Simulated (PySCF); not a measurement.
# C₃H₇BFP: core binding energies at several levels of theory, part 4 of 4

PySCF 2.14.0. Atoms count from 0. The steps go on from the part before.

### 9 Core-electron binding energies: SCAN, X2C

What the job is given:

```
{"job": {"kind": "xps", "basis": "def2-TZVP"}, "charge": 0, "multiplicity": 1}
F      3.114629     0.806256     0.885906
C      2.665541    -0.492257     0.803631
C      1.263369    -0.561036     0.418672
C      0.090175    -0.643059     0.096799
B     -1.410761    -0.660231    -0.322765
P     -1.824207     1.235748    -0.503522
H      3.290767    -1.027281     0.066838
H      2.816323    -0.973782     1.786300
H     -1.651213    -1.110855    -1.432479
H     -2.200948    -1.038174     0.528787
H     -1.643161     2.034082     0.650273
H     -1.064339     1.965876    -1.447516
H     -3.141836     1.595846    -0.878491
```

With the program's defaults for keys left out, this is: delta-SCF UKS SCAN, def2-TZVP on the ionised atom, pcseg-1 elsewhere, spin-free X2C.

Standard output:

```text
ground state, core basis on atom 0 (F), 140 functions
  cycle   1  E = -585.17164767  |g| = 6.56e-01
  cycle   2  E = -584.99869794  |g| = 1.11e+00
  cycle   3  E = -585.25301601  |g| = 2.75e-01
  cycle   4  E = -585.27226333  |g| = 8.42e-02
  cycle   5  E = -585.27378865  |g| = 3.09e-02
  cycle   6  E = -585.27402625  |g| = 6.18e-03
  cycle   7  E = -585.27403427  |g| = 1.68e-03
  cycle   8  E = -585.27403817  |g| = 6.73e-04
  cycle   9  E = -585.27403686  |g| = 1.57e-04
  E(ground) = -585.30120128 Eh
hole in F 1s of atom 0
  cycle   1  E = -558.93933512  |g| = 2.45e+00
  cycle   2  E = -558.13148797  |g| = 2.16e+00
  cycle   3  E = -559.22795247  |g| = 1.00e+00
  cycle   4  E = -559.56378123  |g| = 6.62e-01
  cycle   5  E = -559.77916966  |g| = 2.39e-01
  cycle   6  E = -559.80833697  |g| = 6.28e-02
  cycle   7  E = -559.81023932  |g| = 1.29e-02
  cycle   8  E = -559.81032978  |g| = 5.37e-03
  cycle   9  E = -559.81035146  |g| = 1.02e-03
  cycle  10  E = -559.81035267  |g| = 5.08e-04
  cycle  11  E = -559.81035297  |g| = 3.48e-04
  E(ion) = -559.84406283 Eh   <S^2> = 0.7578   hole on atom = 1.000   binding energy = 692.724 eV
ground state, core basis on atom 1 (C), 140 functions
  cycle   1  E = -585.23717718  |g| = 6.96e-02
  cycle   2  E = -585.23551192  |g| = 1.21e-01
  cycle   3  E = -585.23784725  |g| = 1.61e-02
  cycle   4  E = -585.23790322  |g| = 6.89e-03
  cycle   5  E = -585.23791585  |g| = 1.33e-03
  cycle   6  E = -585.23791561  |g| = 2.20e-04
  E(ground) = -585.26298878 Eh
hole in C 1s of atom 1
  cycle   1  E = -573.90689771  |g| = 1.46e+00
  cycle   2  E = -570.58486361  |g| = 2.48e+00
  cycle   3  E = -573.68047546  |g| = 1.16e+00
  cycle   4  E = -574.32144044  |g| = 5.16e-01
  cycle   5  E = -574.42315968  |g| = 1.94e-01
  cycle   6  E = -574.43381906  |g| = 1.47e-01
  cycle   7  E = -574.44276779  |g| = 2.19e-02
  cycle   8  E = -574.44303037  |g| = 6.32e-03
  cycle   9  E = -574.44306575  |g| = 2.93e-03
  cycle  10  E = -574.44307751  |g| = 2.04e-03
  cycle  11  E = -574.44308266  |g| = 1.23e-03
  cycle  12  E = -574.44308838  |g| = 7.16e-04
  cycle  13  E = -574.44308926  |g| = 4.83e-04
  E(ion) = -574.46861033 Eh   <S^2> = 0.7719   hole on atom = 1.000   binding energy = 293.730 eV
ground state, core basis on atom 2 (C), 140 functions
  cycle   1  E = -585.23819476  |g| = 2.52e-02
  cycle   2  E = -585.23784901  |g| = 4.51e-02
  cycle   3  E = -585.23828401  |g| = 1.56e-02
  cycle   4  E = -585.23834703  |g| = 3.42e-03
  cycle   5  E = -585.23834853  |g| = 1.12e-03
  cycle   6  E = -585.23835133  |g| = 3.23e-04
  E(ground) = -585.26518964 Eh
hole in C 1s of atom 2
  cycle   1  E = -574.01521814  |g| = 1.48e+00
  cycle   2  E = -572.43176174  |g| = 2.07e+00
  cycle   3  E = -574.36891089  |g| = 6.16e-01
  cycle   4  E = -574.52716468  |g| = 3.35e-01
  cycle   5  E = -574.56765136  |g| = 1.62e-01
  cycle   6  E = -574.58180276  |g| = 5.53e-02
  cycle   7  E = -574.58332654  |g| = 1.39e-02
  cycle   8  E = -574.58352185  |g| = 1.03e-02
  cycle   9  E = -574.58372124  |g| = 5.76e-03
  cycle  10  E = -574.58380551  |g| = 2.75e-03
  cycle  11  E = -574.58381927  |g| = 9.72e-04
  cycle  12  E = -574.58382051  |g| = 3.45e-04
  E(ion) = -574.60927800 Eh   <S^2> = 0.8243   hole on atom = 1.000   binding energy = 289.962 eV
ground state, core basis on atom 3 (C), 140 functions
  cycle   1  E = -585.23689747  |g| = 3.53e-02
  cycle   2  E = -585.23494977  |g| = 9.32e-02
  cycle   3  E = -585.23718302  |g| = 1.06e-02
  cycle   4  E = -585.23721154  |g| = 2.59e-03
  cycle   5  E = -585.23721434  |g| = 1.17e-03
  cycle   6  E = -585.23721459  |g| = 1.62e-04
  E(ground) = -585.26346566 Eh
hole in C 1s of atom 3
  cycle   1  E = -574.01831748  |g| = 1.47e+00
  cycle   2  E = -572.76560676  |g| = 1.92e+00
  cycle   3  E = -574.20334030  |g| = 8.70e-01
  cycle   4  E = -574.50735889  |g| = 3.59e-01
  cycle   5  E = -574.56490121  |g| = 1.77e-01
  cycle   6  E = -574.58094279  |g| = 5.41e-02
  cycle   7  E = -574.58217287  |g| = 1.53e-02
  cycle   8  E = -574.58249343  |g| = 9.32e-03
  cycle   9  E = -574.58275019  |g| = 6.47e-03
  cycle  10  E = -574.58294054  |g| = 2.85e-03
  cycle  11  E = -574.58296815  |g| = 1.48e-03
  cycle  12  E = -574.58297010  |g| = 6.47e-04
  cycle  13  E = -574.58297133  |g| = 2.13e-04
  E(ion) = -574.60785093 Eh   <S^2> = 0.8503   hole on atom = 1.000   binding energy = 289.954 eV
ground state, core basis on atom 4 (B), 140 functions
  cycle   1  E = -585.22655300  |g| = 3.73e-02
  cycle   2  E = -585.22476570  |g| = 8.69e-02
  cycle   3  E = -585.22680496  |g| = 1.57e-02
  cycle   4  E = -585.22686871  |g| = 3.35e-03
  cycle   5  E = -585.22687000  |g| = 7.03e-04
  cycle   6  E = -585.22687177  |g| = 2.10e-04
  E(ground) = -585.25316647 Eh
hole in B 1s of atom 4
  cycle   1  E = -577.65123765  |g| = 1.16e+00
  cycle   2  E = -576.08788790  |g| = 1.74e+00
  cycle   3  E = -577.68005006  |g| = 8.25e-01
  cycle   4  E = -577.99145984  |g| = 3.75e-01
  cycle   5  E = -578.04811593  |g| = 1.77e-01
  cycle   6  E = -578.06117099  |g| = 6.54e-02
  cycle   7  E = -578.06281579  |g| = 1.55e-02
  cycle   8  E = -578.06294274  |g| = 5.91e-03
  cycle   9  E = -578.06297816  |g| = 2.66e-03
  cycle  10  E = -578.06298834  |g| = 1.54e-03
  cycle  11  E = -578.06299375  |g| = 9.65e-04
  cycle  12  E = -578.06299684  |g| = 5.51e-04
  cycle  13  E = -578.06299789  |g| = 3.53e-04
  E(ion) = -578.09161358 Eh   <S^2> = 0.7711   hole on atom = 1.000   binding energy = 194.876 eV
ground state, core basis on atom 5 (P), 142 functions
  cycle   1  E = -585.25379665  |g| = 2.50e-02
  cycle   2  E = -585.25364786  |g| = 3.15e-02
  cycle   3  E = -585.25389581  |g| = 1.71e-02
  cycle   4  E = -585.25396938  |g| = 5.15e-03
  cycle   5  E = -585.25397550  |g| = 6.91e-04
  cycle   6  E = -585.25397524  |g| = 2.91e-04
  E(ground) = -585.24986305 Eh
hole in P 1s of atom 5
  cycle   1  E = -505.00563306  |g| = 3.19e+00
  cycle   2  E = -498.23328455  |g| = 3.54e+00
  cycle   3  E = -486.03282695  |g| = 4.12e+00
  cycle   4  E = -505.71999356  |g| = 8.10e-01
  cycle   5  E = -505.53712762  |g| = 1.03e+00
  cycle   6  E = -505.97009820  |g| = 3.05e-01
  cycle   7  E = -506.01558492  |g| = 7.90e-02
  cycle   8  E = -506.01820305  |g| = 3.59e-02
  cycle   9  E = -506.01895144  |g| = 3.93e-03
  cycle  10  E = -506.01895924  |g| = 1.96e-03
  cycle  11  E = -506.01896192  |g| = 4.73e-04
  E(ion) = -506.01619550 Eh   <S^2> = 0.7518   hole on atom = 1.000   binding energy = 2156.058 eV
hole in P 2p of atom 5
  cycle   1  E = -579.75818750  |g| = 1.33e+00
  cycle   2  E = -573.73642635  |g| = 2.91e+00
  cycle   3  E = -579.65580850  |g| = 9.04e-01
  cycle   4  E = -580.02477123  |g| = 4.61e-01
  cycle   5  E = -580.03944679  |g| = 4.09e-01
  cycle   6  E = -580.13131054  |g| = 9.42e-02
  cycle   7  E = -580.13614524  |g| = 3.21e-02
  cycle   8  E = -580.13660567  |g| = 8.90e-03
  cycle   9  E = -580.13664732  |g| = 3.41e-03
  cycle  10  E = -580.13665501  |g| = 1.08e-03
  cycle  11  E = -580.13665647  |g| = 4.71e-04
  E(ion) = -580.14379017 Eh   <S^2> = 0.7533   hole on atom = 1.002   binding energy = 138.943 eV
  2p3/2 = 138.727 eV   2p1/2 = 139.602 eV
```

Wall time 47 s (1 thread of Arm Neoverse V1, shared host); peak memory 0.54 GiB.

The holes in one table. −ε is the ground-state orbital energy:

```
     hole  stands for                      environment  ΔSCF (eV; 2p as the shell's mean)  −ε (eV)   ⟨S²⟩
F1s on F0          F0        fluorine on an sp3 carbon                             692.72    666.3  0.758
C1s on C1          C1  propargylic sp3 CH2 bonded to F                             293.73    276.0  0.772
C1s on C2          C2                    alkyne carbon                             289.96    273.0  0.824
C1s on C3          C3                    alkyne carbon                  289.95 (doubtful)    272.9  0.850
B1s on B4          B4        boron bonded to C, P, 2 H                             194.88    179.2  0.771
P1s on P5          P5      phosphorus bonded to B, 3 H                            2156.06   2095.7  0.752
P2p on P5          P5      phosphorus bonded to B, 3 H                             139.02    127.7  0.753
```

Doubtful: the ion did not converge, its hole moved, or its ⟨S²⟩ is well above 0.75.

With the spin-orbit splitting: P5 2p3/2 138.73, 2p1/2 139.60 eV. The table gives each 2p level as the mean over the whole 2p shell (two parts 2p3/2, one part 2p1/2), which differs a little from the single hole in the log.

### 10 Core-electron binding energies: SCAN, non-relativistic

The job, as its differences from that of step 9:

```diff
@@ -1,2 +1,2 @@
-{"job": {"kind": "xps", "basis": "def2-TZVP"}, "charge": 0, "multiplicity": 1}
+{"job": {"kind": "xps", "x2c": false}, "charge": 0, "multiplicity": 1}
 F      3.114629     0.806256     0.885906
```

Method: delta-SCF UKS SCAN, pcX-2 on the ionised atom, pcseg-1 elsewhere, non-relativistic.

Standard output:

```text
ground state, core basis on atom 0 (F), 154 functions
  cycle   1  E = -584.30116948  |g| = 6.61e-01
  cycle   2  E = -584.12932669  |g| = 1.12e+00
  cycle   3  E = -584.38235673  |g| = 2.74e-01
  cycle   4  E = -584.40086138  |g| = 9.57e-02
  cycle   5  E = -584.40289664  |g| = 3.28e-02
  cycle   6  E = -584.40315482  |g| = 6.69e-03
  cycle   7  E = -584.40316438  |g| = 1.84e-03
  cycle   8  E = -584.40316563  |g| = 7.36e-04
  cycle   9  E = -584.40316687  |g| = 1.64e-04
  E(ground) = -584.43100329 Eh
hole in F 1s of atom 0
  cycle   1  E = -558.09321325  |g| = 2.57e+00
  cycle   2  E = -557.24750476  |g| = 2.43e+00
  cycle   3  E = -558.46944193  |g| = 9.51e-01
  cycle   4  E = -558.69720860  |g| = 7.05e-01
  cycle   5  E = -558.96017626  |g| = 2.33e-01
  cycle   6  E = -558.98733236  |g| = 6.50e-02
  cycle   7  E = -558.98940320  |g| = 1.34e-02
  cycle   8  E = -558.98949986  |g| = 5.87e-03
  cycle   9  E = -558.98952514  |g| = 1.06e-03
  cycle  10  E = -558.98952569  |g| = 5.22e-04
  cycle  11  E = -558.98952638  |g| = 3.61e-04
  E(ion) = -559.02368047 Eh   <S^2> = 0.7585   hole on atom = 1.000   binding energy = 691.368 eV
ground state, core basis on atom 1 (C), 154 functions
  cycle   1  E = -584.36546022  |g| = 7.39e-02
  cycle   2  E = -584.36400466  |g| = 1.13e-01
  cycle   3  E = -584.36598834  |g| = 2.06e-02
  cycle   4  E = -584.36594654  |g| = 2.33e-02
  cycle   5  E = -584.36609127  |g| = 1.95e-03
  cycle   6  E = -584.36609245  |g| = 2.63e-04
  E(ground) = -584.39120569 Eh
hole in C 1s of atom 1
  cycle   1  E = -573.03636561  |g| = 1.50e+00
  cycle   2  E = -569.63792816  |g| = 2.65e+00
  cycle   3  E = -572.90044788  |g| = 1.11e+00
  cycle   4  E = -573.45536861  |g| = 5.38e-01
  cycle   5  E = -573.56697670  |g| = 2.02e-01
  cycle   6  E = -573.57908319  |g| = 1.42e-01
  cycle   7  E = -573.58732644  |g| = 2.04e-02
  cycle   8  E = -573.58755263  |g| = 7.54e-03
  cycle   9  E = -573.58759892  |g| = 3.05e-03
  cycle  10  E = -573.58760990  |g| = 2.10e-03
  cycle  11  E = -573.58761724  |g| = 1.35e-03
  cycle  12  E = -573.58762206  |g| = 7.99e-04
  cycle  13  E = -573.58762632  |g| = 5.45e-04
  cycle  14  E = -573.58762813  |g| = 4.15e-04
  E(ion) = -573.61346993 Eh   <S^2> = 0.7737   hole on atom = 1.000   binding energy = 293.277 eV
ground state, core basis on atom 2 (C), 154 functions
  cycle   1  E = -584.36626263  |g| = 4.41e-02
  cycle   2  E = -584.36575895  |g| = 5.07e-02
  cycle   3  E = -584.36601688  |g| = 3.82e-02
  cycle   4  E = -584.36638632  |g| = 9.02e-03
  cycle   5  E = -584.36640439  |g| = 1.33e-03
  cycle   6  E = -584.36640504  |g| = 3.70e-04
  E(ground) = -584.39316887 Eh
hole in C 1s of atom 2
  cycle   1  E = -573.14551822  |g| = 1.51e+00
  cycle   2  E = -571.48791142  |g| = 2.25e+00
  cycle   3  E = -573.57311687  |g| = 5.28e-01
  cycle   4  E = -573.67456822  |g| = 3.36e-01
  cycle   5  E = -573.72244366  |g| = 1.26e-01
  cycle   6  E = -573.72996061  |g| = 4.86e-02
  cycle   7  E = -573.73116212  |g| = 1.70e-02
  cycle   8  E = -573.73139307  |g| = 1.09e-02
  cycle   9  E = -573.73154890  |g| = 5.93e-03
  cycle  10  E = -573.73164848  |g| = 2.37e-03
  cycle  11  E = -573.73165529  |g| = 9.49e-04
  cycle  12  E = -573.73165623  |g| = 3.38e-04
  E(ion) = -573.75733657 Eh   <S^2> = 0.8319   hole on atom = 1.000   binding energy = 289.416 eV
ground state, core basis on atom 3 (C), 154 functions
  cycle   1  E = -584.36568192  |g| = 4.88e-02
  cycle   2  E = -584.36410200  |g| = 8.42e-02
  cycle   3  E = -584.36570042  |g| = 2.92e-02
  cycle   4  E = -584.36591686  |g| = 7.66e-03
  cycle   5  E = -584.36593154  |g| = 1.31e-03
  cycle   6  E = -584.36593106  |g| = 2.48e-04
  E(ground) = -584.39204455 Eh
hole in C 1s of atom 3
  cycle   1  E = -573.14905079  |g| = 1.51e+00
  cycle   2  E = -571.82794999  |g| = 2.10e+00
  cycle   3  E = -573.45017282  |g| = 7.64e-01
  cycle   4  E = -573.62965282  |g| = 4.29e-01
  cycle   5  E = -573.71609479  |g| = 1.61e-01
  cycle   6  E = -573.72931987  |g| = 5.40e-02
  cycle   7  E = -573.73054496  |g| = 1.89e-02
  cycle   8  E = -573.73096249  |g| = 1.05e-02
  cycle   9  E = -573.73123265  |g| = 7.12e-03
  cycle  10  E = -573.73142232  |g| = 3.18e-03
  cycle  11  E = -573.73144456  |g| = 1.74e-03
  cycle  12  E = -573.73144848  |g| = 6.75e-04
  cycle  13  E = -573.73144849  |g| = 1.68e-04
  E(ion) = -573.75642585 Eh   <S^2> = 0.8619   hole on atom = 1.000   binding energy = 289.410 eV
ground state, core basis on atom 4 (B), 154 functions
  cycle   1  E = -584.35336853  |g| = 4.45e-02
  cycle   2  E = -584.35196197  |g| = 7.72e-02
  cycle   3  E = -584.35342702  |g| = 2.80e-02
  cycle   4  E = -584.35362217  |g| = 7.45e-03
  cycle   5  E = -584.35363867  |g| = 9.46e-04
  cycle   6  E = -584.35363813  |g| = 3.02e-04
  E(ground) = -584.38066615 Eh
hole in B 1s of atom 4
  cycle   1  E = -576.78049053  |g| = 1.18e+00
  cycle   2  E = -575.15275898  |g| = 1.87e+00
  cycle   3  E = -576.87419281  |g| = 7.73e-01
  cycle   4  E = -577.12125634  |g| = 4.07e-01
  cycle   5  E = -577.19038873  |g| = 1.80e-01
  cycle   6  E = -577.20331566  |g| = 6.26e-02
  cycle   7  E = -577.20487163  |g| = 1.58e-02
  cycle   8  E = -577.20499927  |g| = 5.82e-03
  cycle   9  E = -577.20503065  |g| = 2.55e-03
  cycle  10  E = -577.20504118  |g| = 1.62e-03
  cycle  11  E = -577.20504605  |g| = 1.03e-03
  cycle  12  E = -577.20504991  |g| = 6.15e-04
  cycle  13  E = -577.20505225  |g| = 3.78e-04
  E(ion) = -577.23353486 Eh   <S^2> = 0.7749   hole on atom = 1.000   binding energy = 194.483 eV
ground state, core basis on atom 5 (P), 165 functions
  cycle   1  E = -584.39286897  |g| = 4.21e-02
  cycle   2  E = -584.39269592  |g| = 4.16e-02
  cycle   3  E = -584.39296807  |g| = 2.24e-02
  cycle   4  E = -584.39309415  |g| = 7.43e-03
  cycle   5  E = -584.39310799  |g| = 1.27e-03
  cycle   6  E = -584.39310818  |g| = 3.41e-04
  E(ground) = -584.38932111 Eh
hole in P 1s of atom 5
  cycle   1  E = -504.38869316  |g| = 4.68e+00
  cycle   2  E = -498.84060150  |g| = 3.51e+00
  cycle   3  E = -474.62181864  |g| = 4.68e+00
  cycle   4  E = -505.04297115  |g| = 1.01e+00
  cycle   5  E = -504.91779004  |g| = 1.14e+00
  cycle   6  E = -505.44653991  |g| = 3.85e-01
  cycle   7  E = -505.51433781  |g| = 1.24e-01
  cycle   8  E = -505.52109098  |g| = 5.40e-02
  cycle   9  E = -505.52258010  |g| = 8.08e-03
  cycle  10  E = -505.52262518  |g| = 2.47e-03
  cycle  11  E = -505.52262833  |g| = 9.25e-04
  cycle  12  E = -505.52262732  |g| = 2.92e-04
  E(ion) = -505.51877116 Eh   <S^2> = 0.7520   hole on atom = 1.000   binding energy = 2146.177 eV
hole in P 2p of atom 5
  cycle   1  E = -578.90177642  |g| = 1.38e+00
  cycle   2  E = -574.36823025  |g| = 2.56e+00
  cycle   3  E = -578.68397325  |g| = 9.70e-01
  cycle   4  E = -579.20860381  |g| = 3.78e-01
  cycle   5  E = -579.16698519  |g| = 4.55e-01
  cycle   6  E = -579.28094214  |g| = 9.36e-02
  cycle   7  E = -579.28578877  |g| = 3.09e-02
  cycle   8  E = -579.28625672  |g| = 9.86e-03
  cycle   9  E = -579.28629414  |g| = 4.42e-03
  cycle  10  E = -579.28630433  |g| = 1.13e-03
  cycle  11  E = -579.28630595  |g| = 4.10e-04
  E(ion) = -579.29265094 Eh   <S^2> = 0.7536   hole on atom = 1.002   binding energy = 138.687 eV
  2p3/2 = 138.466 eV   2p1/2 = 139.347 eV
```

Run time: 50 s. Hardware: 1 thread of Arm Neoverse V1, shared host; peak memory 0.54 GiB.

Binding energies by hole, beside the orbital energy of the ground state; the difference holds orbital relaxation and, for a density functional, its self-interaction error:

```
     hole  stands for                      environment  ΔSCF (eV; 2p as the shell's mean)  −ε (eV)   ⟨S²⟩
F1s on F0          F0        fluorine on an sp3 carbon                             691.37    665.6  0.758
C1s on C1          C1  propargylic sp3 CH2 bonded to F                             293.28    276.0  0.774
C1s on C2          C2                    alkyne carbon                             289.42    273.0  0.832
C1s on C3          C3                    alkyne carbon                  289.41 (doubtful)    272.9  0.862
B1s on B4          B4        boron bonded to C, P, 2 H                             194.48    179.1  0.775
P1s on P5          P5      phosphorus bonded to B, 3 H                            2146.18   2089.0  0.752
P2p on P5          P5      phosphorus bonded to B, 3 H                             138.76    127.7  0.754
```

Doubtful: the ion did not converge, its hole moved, or its ⟨S²⟩ is well above 0.75. Rows just under that mark are hardly safer.

With the spin-orbit splitting: P5 2p3/2 138.47, 2p1/2 139.35 eV. The table gives each 2p level as the mean over the whole 2p shell (two parts 2p3/2, one part 2p1/2), which differs a little from the single hole in the log.

### 11 Results

What follows sums up all 4 parts.

| quantity | value |
| --- | --- |
| point group | Cs |
| rotational constants (main isotopes) | 6.25, 1.02, 0.90 GHz |
| C1s binding energies, SCAN/pcX-2 (standing for 2 of 3 atoms) | C1 293.38, C2 289.52 eV |
| F1s binding energies, SCAN/pcX-2 | F0 692.01 eV |
| B1s binding energies, SCAN/pcX-2 | B4 194.53 eV |
| P1s binding energies, SCAN/pcX-2 | P5 2152.02 eV |
| P2p binding energies, SCAN/pcX-2 | P5 138.71 eV |
| C1s binding energies, B3LYP/pcX-2 | C1 293.46, C2 289.69, C3 289.66 eV |
| F1s binding energies, B3LYP/pcX-2 | F0 691.73 eV |
| B1s binding energies, B3LYP/pcX-2 | B4 194.75 eV |
| P1s binding energies, B3LYP/pcX-2 | P5 2150.33 eV |
| P2p binding energies, B3LYP/pcX-2 | P5 138.57 eV |
| C1s binding energies, PBE0/pcX-2 | C1 292.91, C2 289.16, C3 289.15 eV |
| F1s binding energies, PBE0/pcX-2 | F0 691.16 eV |
| B1s binding energies, PBE0/pcX-2 | B4 194.08 eV |
| P1s binding energies, PBE0/pcX-2 | P5 2149.59 eV |
| P2p binding energies, PBE0/pcX-2 | P5 138.32 eV |
| C1s binding energies, PBE/pcX-2 | C1 292.33, C2 288.72, C3 288.70 eV |
| F1s binding energies, PBE/pcX-2 | F0 690.85 eV |
| B1s binding energies, PBE/pcX-2 | B4 193.75 eV |
| P1s binding energies, PBE/pcX-2 | P5 2148.22 eV |
| P2p binding energies, PBE/pcX-2 | P5 137.84 eV |
| F1s binding energies, HF/pcX-2 | F0 691.25 eV |
| C1s binding energies, HF/pcX-2 (standing for 1 of 3 atoms) | C1 293.67 eV |
| B1s binding energies, HF/pcX-2 | B4 194.32 eV |
| P1s binding energies, HF/pcX-2 | P5 2153.21 eV |
| P2p binding energies, HF/pcX-2 | P5 138.42 eV |
| C1s binding energies, SCAN/pcX-1 (standing for 2 of 3 atoms) | C1 293.39, C2 289.56 eV |
| F1s binding energies, SCAN/pcX-1 | F0 692.07 eV |
| B1s binding energies, SCAN/pcX-1 | B4 194.52 eV |
| P1s binding energies, SCAN/pcX-1 | P5 2152.10 eV |
| P2p binding energies, SCAN/pcX-1 | P5 138.89 eV |
| C1s binding energies, SCAN/def2-TZVP (standing for 2 of 3 atoms) | C1 293.73, C2 289.96 eV |
| F1s binding energies, SCAN/def2-TZVP | F0 692.72 eV |
| B1s binding energies, SCAN/def2-TZVP | B4 194.88 eV |
| P1s binding energies, SCAN/def2-TZVP | P5 2156.06 eV |
| P2p binding energies, SCAN/def2-TZVP | P5 139.02 eV |
| C1s binding energies, SCAN/pcX-2, non-relativistic (standing for 2 of 3 atoms) | C1 293.28, C2 289.42 eV |
| F1s binding energies, SCAN/pcX-2, non-relativistic | F0 691.37 eV |
| B1s binding energies, SCAN/pcX-2, non-relativistic | B4 194.48 eV |
| P1s binding energies, SCAN/pcX-2, non-relativistic | P5 2146.18 eV |
| P2p binding energies, SCAN/pcX-2, non-relativistic | P5 138.76 eV |

What this shows: Single values in the summary come from the first sound run of each kind (SCAN/pcX-2), which need not be the best level. The start of the PBE0/def2-SVP relaxation was shaken at random by about 0.01 Å, so part of the energy gained, and of the first lengths quoted, undoes that. Relaxing lowered the energy by 0.427 eV in 6 steps; the close pair that moved most is C2–C3, from 1.151 to 1.219 Å. No frequency check was run at this level, so the end point may be a saddle. At SCAN/pcX-2: C1 (propargylic sp3 CH2 bonded to F) binds its C1s electron 3.86 eV more tightly than C2 (alkyne carbon). Only 2 of the 3 C atoms are covered by sound results. At B3LYP/pcX-2: The C1s levels kept as sound span 3.81 eV, from C3 (alkyne carbon) up to C1 (propargylic sp3 CH2 bonded to F). At PBE0/pcX-2: C1 (propargylic sp3 CH2 bonded to F) binds its C1s electron 3.75 eV more tightly than C3 (alkyne carbon). At PBE/pcX-2: C1 (propargylic sp3 CH2 bonded to F) binds its C1s electron 3.63 eV more tightly than C3 (alkyne carbon). At SCAN/pcX-1: C1 (propargylic sp3 CH2 bonded to F) binds its C1s electron 3.83 eV more tightly than C2 (alkyne carbon).
